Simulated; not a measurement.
# CmTe (zincblende): how the settings move a single-point run, part 2 of 2

Aim: see which settings change the result for CmTe (zincblende), by how much, and at what cost.

Reference level DFT PBE+U, scalar-relativistic, plane waves, PAW. Earlier steps stand in the parts before.

## 6. Changing settings: ecutwfc 29.4 Ry, eigensolver.kind davidson, lower_state_search left out

Contents of input.yaml:

```yaml
crystal:
  lattice:
    - [0.0, 3.5323220733, 3.5323220733]
    - [3.5323220733, 0.0, 3.5323220733]
    - [3.5323220733, 3.5323220733, 0.0]
  atoms:
    - { symbol: Cm, position: [0.0, 0.0, 0.0], spin: 7.0 }
    - { symbol: Te, position: [0.25, 0.25, 0.25] }
basis:
  ecutwfc: "29.4 Ry"
  ecutrho_ratio: 4
kpoints:
  mp_grid: { grid: [8, 8, 8] }
hamiltonian:
  xc: pbe
  hubbard: { sites: [{ species: Cm, l: f, u_eff: 4.0 }] }
scf:
  occupations: { method: gaussian, width: 0.05 }
  eigensolver: { kind: davidson }
output:
  forces: true
  stress: true
magnetization:
  spin_polarized: true
```

Launch:

```sh
dft run input.yaml --threads 2 --pin off --max-ram 3072MiB --backend cpu --events-out ev --progress --plain --runs-dir out
```

Output, shortened:

```text
Warning: basis.ecutwfc = 400.00737781602356 eV is below the records' recommended 420 eV, and the density's cutoff is lower with it unless basis.ecutrho_ratio is high enough to keep the records' density cutoff: compare with a run at a higher cutoff
Warning: basis.ecutrho_ratio = 4 (ecutrho = 1600.0295112640943 eV) is below the records' recommended 1680 eV
Warning: RAYON_NUM_THREADS=2 ignored (pool sized by the plan → 2); use --threads N
Cm: projections on atomic orbitals take those of the free atom [Xe 4f14 5d10] 5f7 6s2 6p6 6d1 7s2, of charge +0.00 (hamiltonian.pseudopotentials.projection_atoms); the dataset's partial waves leave at most 1.5e-4 of an orbital's norm unspanned inside its sphere
Te: projections on atomic orbitals take those of the free atom [Kr] 4d10 5s2 5p4, of charge +0.00 (hamiltonian.pseudopotentials.projection_atoms); the dataset's partial waves leave at most 7.8e-6 of an orbital's norm unspanned inside its sphere
[...]
Pseudopotentials: kind: paw
Pseudopotential: Cm, paw, valence charge 18, recommended cutoff 420 eV (normal), Cm.paw
[...]
spin=Collinear: Kerker preconditioning applied to the charge; magnetization (m = ρ↑ − ρ↓) channel mixes plain (no charge-response kernel on spin).
[...]
SCF iter  12: F=-23175.392918 eV  HF=-23175.392918 eV  |F-HF|=7.22e-9  |Δ(HF+E_count)|=   3.20e-7  Δρ=3.29e-6 (↑3.29e-6 ↓2.37e-6)  dr2=4.78e-8  dr2_m=1.67e-9  M=7.976 μB ∫|m|=8.140 μB  ethr=9.23e-10  ⟨swp⟩=3.6  Hψ=2781  notcnv=0
[...]
SCF converged after 12 iterations
Magnetization: 7.9764 μB (20.9882 up, 13.0118 down)
Absolute magnetization: 8.1413 μB (∫|ρ↑−ρ↓|, with the PAW one-centre terms)
Spin contamination: 0.0214 ħ² per cell (⟨S²⟩ above its minimum at these occupations)
Per-site moments (μB) at R_I (Å): [(7.166724940064434, 1.261870768053356), (-0.06564570538602288, 1.261870768053356)]
Free energy (F): -23175.392918 eV
[...]
E sigma→0 (E₀):  -23175.391610 eV
Entropy (-TS):   -0.002616 eV (-1.308 meV/atom)
Fermi energy:    8.938030 eV
[...]
--- Forces (eV/Å), atoms counted from 1 ---
  atom   1  Cm     0.00000000    -0.00000000    -0.00000000
  atom   2  Te    -0.00000000     0.00000000     0.00000000
[...]
--- Stress (GPa, compression-positive) ---
        0.002459       0.000000      -0.000000
       -0.000000       0.002459       0.000000
       -0.000000       0.000000       0.002459
  P = ⅓ Tr σ = 0.0025 GPa (0.025 kbar)
Occupation matrices written to <dir>
```

Caution: an open 5f shell can settle in several states, and this one may not be the lowest; without spin-orbit coupling the 5f moments are spin alone, and levels and order of states can change in kind.

It took 15 s on 2 threads of Arm Neoverse V1, shared host; peak memory 0.48 GiB.

Changing the cutoff, solver and search for lower states moves the energy by +0.9 meV/atom. The log warns that the cutoff is under what these potentials recommend, so the shift holds truncation error.

## 7. Changing settings: xc_grid 4, xc r2scan, lower_state_search left out

Contents of input.yaml:

```yaml
crystal:
  lattice:
    - [0.0, 3.5323220733, 3.5323220733]
    - [3.5323220733, 0.0, 3.5323220733]
    - [3.5323220733, 3.5323220733, 0.0]
  atoms:
    - { symbol: Cm, position: [0.0, 0.0, 0.0], spin: 7.0 }
    - { symbol: Te, position: [0.25, 0.25, 0.25] }
basis:
  ecutwfc: 420
  ecutrho_ratio: 4
  xc_grid: 4
kpoints:
  mp_grid: { grid: [8, 8, 8] }
hamiltonian:
  xc: r2scan
  hubbard: { sites: [{ species: Cm, l: f, u_eff: 4.0 }] }
scf:
  occupations: { method: gaussian, width: 0.05 }
output:
  forces: true
  stress: true
magnetization:
  spin_polarized: true
```

Launch:

```sh
dft run input.yaml --threads 2 --pin off --max-ram 3072MiB --backend cpu --events-out ev --progress --plain --runs-dir out
```

Output, shortened:

```text
Warning: basis.ecutwfc = 420 eV is below the records' recommended 500 eV, and the density's cutoff is lower with it unless basis.ecutrho_ratio is high enough to keep the records' density cutoff: compare with a run at a higher cutoff
Warning: basis.ecutrho_ratio = 4 (ecutrho = 1680 eV) is below the records' recommended 2000 eV
Warning: RAYON_NUM_THREADS=2 ignored (pool sized by the plan → 2); use --threads N
Cm: projections on atomic orbitals take those of the free atom [Xe 4f14 5d10] 5f7 6s2 6p6 6d1 7s2, of charge +0.00 (hamiltonian.pseudopotentials.projection_atoms); the dataset's partial waves leave at most 1.5e-4 of an orbital's norm unspanned inside its sphere
Te: projections on atomic orbitals take those of the free atom [Kr] 4d10 5s2 5p4, of charge +0.00 (hamiltonian.pseudopotentials.projection_atoms); the dataset's partial waves leave at most 7.8e-6 of an orbital's norm unspanned inside its sphere
[...]
[... 1 set-up line as earlier in the session ...]
Pseudopotential: Cm, paw, valence charge 18, recommended cutoff 500 eV (meta_gga), Cm.paw
[...]
this state was not tested for a lower state beside it, because the mixer in use, unlike msr1, does not test its closes by its own steps (another_mixer; see scf.mixing.algorithm and scf.lower_state_search)
SCF converged after 16 iterations
Magnetization: 7.9972 μB (20.9986 up, 13.0014 down)
Absolute magnetization: 8.2116 μB (∫|ρ↑−ρ↓|, with the PAW one-centre terms)
Spin contamination: 0.0302 ħ² per cell (⟨S²⟩ above its minimum at these occupations)
Per-site moments (μB) at R_I (Å): [(7.206880822955503, 1.261870768053356), (-0.08209292130802363, 1.261870768053356)]
Free energy (F): -23195.890262 eV
[...]
E sigma→0 (E₀):  -23195.889173 eV
Entropy (-TS):   -0.002178 eV (-1.089 meV/atom)
Fermi energy:    9.012517 eV
[...]
--- Forces (eV/Å), atoms counted from 1 ---
  atom   1  Cm     0.00000000    -0.00000000    -0.00000000
  atom   2  Te    -0.00000000     0.00000000     0.00000000
[...]
--- Stress (GPa, compression-positive) ---
       -0.256332       0.000000      -0.000000
        0.000000      -0.256332       0.000000
       -0.000000       0.000000      -0.256332
  P = ⅓ Tr σ = -0.2563 GPa (-2.563 kbar)
Occupation matrices written to <dir>
```

Caution: an open 5f shell can settle in several states, and this one may not be the lowest; without spin-orbit coupling the 5f moments are spin alone, and levels and order of states can change in kind.

It took 23 s on 2 threads of Arm Neoverse V1, shared host; peak memory 0.71 GiB.

A change of functional puts the total energy on another scale; the absolute moment goes from 8.14 to 8.21 μB. The numerical grids and search for lower states changed too. The cutoff is under what these potentials recommend, as the log warns, so basis error is mixed in.

## 8. Comparison

The summary covers parts 1 to 2.

```tsv
run	ending	energy change	pressure (GPa)	gap (eV)	abs. moment (μB)	force (eV/Å)	cycles	time
reference	converged	0	0.0	0.00	8.14	0.00	-	50 s
1: hubbard.sites [{species: Cm, l: f, u_eff: 1.0}], hubbard.double_counting amf, lower_state_search left out	converged	-227.3 meV/atom (U changed: no physical gain or loss)	0.7	0.00	6.94	0.00	21	20 s
2: hubbard.sites [{species: Cm, l: f, u_eff: 5.0}], hubbard.double_counting fll, occupations.method tetrahedron, width left out, lower_state_search left out	converged	+10.0 meV/atom (σ→0) (U changed: no physical gain or loss)	0.0	0.00	8.16	0.00	16	16 s
3: mp_grid.grid [12, 12, 12], chi_scale 0.0, lower_state_search left out	converged	-1.0 meV/atom	0.0	0.00	8.14	0.00	11	34 s
4: ecutwfc 29.4 Ry, eigensolver.kind davidson, lower_state_search left out	converged	+0.9 meV/atom	0.0	0.00	8.14	0.00	12	15 s
5: xc_grid 4, xc r2scan, lower_state_search left out	converged	not comparable	-0.3	0.00	8.21	0.00	16	23 s
```

Times don't compare one to one where runs were asked for different outputs or read a saved state (see the inputs); cycles may leave out searches for a lower state.

Residual by cycle in the longest SCF loop of each run; runs are numbered as in the table. The quantity is the density residual dr2, in eV.

```tsv
cycle	reference	run 1	run 2	run 3	run 4	run 5
1	3.2e-8	41.8	4.2	0.662	1.96	1.58
3	-	0.339	0.847	0.0123	0.0313	0.136
5	-	0.0207	0.288	0.00348	0.00527	0.0207
6	-	0.0371	0.0062	5.7e-4	0.00152	0.00495
8	-	0.0452	0.00186	4.7e-6	4.3e-5	7.2e-4
10	-	0.0177	5.2e-4	4.3e-7	1.6e-6	4.5e-5
12	-	4.7e-4	1.5e-5	-	4.8e-8	4.1e-6
14	-	1.1e-5	2.1e-6	-	-	2.6e-7
16	-	4.6e-4	2.8e-8	-	-	3.2e-8
17	-	3.0e-5	-	-	-	-
19	-	2.8e-6	-	-	-	-
21	-	1.0e-8	-	-	-	-
```

**Reading.** Of the converged runs whose energies compare with the reference's, «mp_grid.grid [12, 12, 12], chi_scale 0.0, lower_state_search left out» moves the energy most (-1.0 meV/atom). Runs 4 and 5 ran under the cutoff that the potentials recommend, as the log warns, so basis error is mixed into their values. A changed U is a change of model: its shifts are not errors of convergence.
